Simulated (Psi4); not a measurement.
# B3LYP/6-31G(d) (Cartesian functions) run of Cu2 (SMILES [Cu][Cu])

What is the energy change on altering one bond length of Cu2 at B3LYP/6-31G* (Cartesian functions)? 

Program for the calculation: Psi4 1.11.

7 further runs of the same task are left out: 6 that didn't finish, 1 set aside as unsound or not needed.

## (1) The structure to begin with

The species is Cu2 (2 atoms), meant as a singlet with charge 0. As SMILES, `[Cu][Cu]`. The bond length is the measured one.

Bond lengths: Cu1–Cu2 2.220 Å.

## (2) Energy and gradient at B3LYP/6-31G(d) (Cartesian functions)

The input, job.dat:

```
memory 1600 mb

molecule molecule1 {
  Cu     0.000000     0.000000     0.000000
  Cu     0.000000     0.000000     2.219700
  symmetry c1
  no_reorient
  no_com
}

set basis 6-31G*
set reference rks
set puream false
set e_convergence 1e-09
set d_convergence 1e-08
set scf_type pk
set dft_radial_points 99
set dft_spherical_points 590

energy_value, wavefunction = gradient('b3lyp', return_wfn=True)
oeprop(wavefunction, 'LOWDIN_CHARGES', 'WIBERG_LOWDIN_INDICES', 'DIPOLE', title='B3LYP')
print_variables()
```

Started as:

```bash
$ psi4 job.dat job.out -n 1
```

job.out, shortened:

```text
[...]
  Running in c1 symmetry.
[...]
  Nuclear repulsion =  200.494676836270656
[...]
  Multiplicity = 1
[...]
  Nalpha       = 29
  Nbeta        = 29
[...]
    Number of basis functions: 78
[...]
   @RKS iter   1: -3275.34371429018438    6.81787e-01   6.27300e-02 ADIIS/DIIS
[...]
   @RKS iter  16: -3280.42366993566702    0.00000e+00   1.54909e-09 DIIS
[...]
    Orbital Energies [Eh]
    ---------------------
    Doubly Occupied:
       1A   -322.910414     2A   -322.910391     3A    -38.725829
       4A    -38.725812     5A    -33.941236     6A    -33.941233
       7A    -33.931454     8A    -33.931454     9A    -33.931453
      10A    -33.931453    11A     -4.194203    12A     -4.193430
      13A     -2.705730    14A     -2.699621    15A     -2.682364
      16A     -2.682364    17A     -2.681821    18A     -2.681821
      19A     -0.222034    20A     -0.184776    21A     -0.183943
      22A     -0.183943    23A     -0.160705    24A     -0.160705
      25A     -0.158053    26A     -0.157147    27A     -0.157147
      28A     -0.154208    29A     -0.154208
[...]
  @RKS Final Energy: -3280.42366993566702
   => Energetics <=
    Nuclear Repulsion Energy =            200.4946768362706564
    One-Electron Energy =               -4978.9668490818175997
    Two-Electron Energy =                1606.4737948183360459
    DFT Exchange-Correlation Energy =    -108.4252925084559536
    Empirical Dispersion Energy =           0.0000000000000000
    VV10 Nonlocal Energy =                  0.0000000000000000
    Total Energy =                      -3280.4236699356670215
[...]
  -Total Gradient:
     Atom            X                  Y                   Z
    ------   -----------------  -----------------  -----------------
       1       -0.000000000001    -0.000000000000    -0.049755367910
       2       -0.000000000002     0.000000000000     0.049755367660
[...]
 Multipole Moments:
 ------------------------------------------------------------------------------------
     Multipole            Electronic (a.u.)      Nuclear  (a.u.)        Total (a.u.)
 ------------------------------------------------------------------------------------
 L = 1.  Multiply by 2.5417464519 to convert [e a0] to [Debye]
 Dipole X            :          0.0000000            0.0000000            0.0000000
 Dipole Y            :          0.0000000            0.0000000            0.0000000
 Dipole Z            :       -121.6441273          121.6441273            0.0000000
 Magnitude           :                                                    0.0000000
[...]
```

It took 28 s on 1 thread of Intel Xeon at 2.50GHz (Skylake/Cascade Lake), shared host; peak memory 0.47 GiB.

## (3) The distorted shape, same level

The input, job.dat:

```
memory 1600 mb

molecule {
  0 1
  Cu     0.00000000     0.00000000    -3.35577565
  Cu     0.00000000     0.00000000     4.19462508
  units au
  symmetry c1
  no_reorient
  no_com
}

set globals {
  puream               false
  e_convergence        1e-09
  d_convergence        1e-08
  scf_type             pk
  dft_radial_points    99
  dft_spherical_points 590
}

gradient("b3lyp/6-31G*")
```

Started as:

```bash
$ psi4 -n 1 job.dat job.out
```

job.out, shortened:

```text
[...]
  Running in c1 symmetry.
[...]
  Nuclear repulsion =  111.384816524830995
[...]
  Multiplicity = 1
[...]
  Nalpha       = 29
  Nbeta        = 29
[...]
    Number of basis functions: 78
[...]
   @RKS iter   1: -3275.25990277532355    1.05353e-01   6.31663e-02 DIIS/ADIIS
[...]
   @RKS iter  29: -3280.29278479096774   -8.18545e-12   4.59519e-09 DIIS
[...]
  @RKS Final Energy: -3280.29278479096774
   => Energetics <=
    Nuclear Repulsion Energy =            111.3848165248309954
    One-Electron Energy =               -4799.9147312613067697
    Two-Electron Energy =                1516.6113046845309782
    DFT Exchange-Correlation Energy =    -108.3741747390225072
    Empirical Dispersion Energy =           0.0000000000000000
    VV10 Nonlocal Energy =                  0.0000000000000000
    Total Energy =                      -3280.2927847909672892
[...]
 Multipole Moments:
 ------------------------------------------------------------------------------------
     Multipole            Electronic (a.u.)      Nuclear  (a.u.)        Total (a.u.)
 ------------------------------------------------------------------------------------
 L = 1.  Multiply by 2.5417464519 to convert [e a0] to [Debye]
 Dipole X            :         -0.0000000            0.0000000           -0.0000000
 Dipole Y            :          0.0000000            0.0000000            0.0000000
 Dipole Z            :        -24.3266383           24.3266335           -0.0000049
 Magnitude           :                                                    0.0000049
[...]
  -Total Gradient:
     Atom            X                  Y                   Z
    ------   -----------------  -----------------  -----------------
       1       -0.000000000039    -0.000000000019    -0.015790670941
       2        0.000000000038     0.000000000019     0.015790670953
[...]
```

Wall time 25 s (1 thread of Intel Xeon at 2.50GHz (Skylake/Cascade Lake), shared host); peak memory 0.43 GiB.

## (4) Outcome

Level: B3LYP/6-31G* (Cartesian functions).

| quantity | value |
| --- | --- |
| first shape: total energy | -3280.42367 Eh |
| first shape: dipole moment | 0.00 D |
| first shape: HOMO energy | -4.20 eV |
| first shape: LUMO energy | -2.19 eV |
| first shape: HOMO–LUMO gap | 2.01 eV |
| first shape: largest force on an atom | 2.559 eV/Å |
| distorted shape: total energy | -3280.29278 Eh |
| distorted shape: dipole moment | 0.00 D |
| distorted shape: HOMO energy | -4.39 eV |
| distorted shape: LUMO energy | -3.31 eV |
| distorted shape: HOMO–LUMO gap | 1.08 eV |
| distorted shape: largest force on an atom | 0.812 eV/Å |
| energy change with the Cu1–Cu2 bond stretched from 2.220 to 3.995 Å | 3.562 eV |

One bond (distorted shape) is far stretched, which a spin-restricted single reference describes badly; a broken-symmetry solution may lie lower. With the Cu1–Cu2 bond stretched from 2.220 to 3.995 Å the energy rises by 3.56 eV (344 kJ/mol). The first shape isn't relaxed at this level, so the change isn't measured from a minimum. A restricted reference can't describe the breaking bond well at this length. The largest force (first shape) is 2.56 eV/Å: the shape isn't a stationary point for this species at this level.
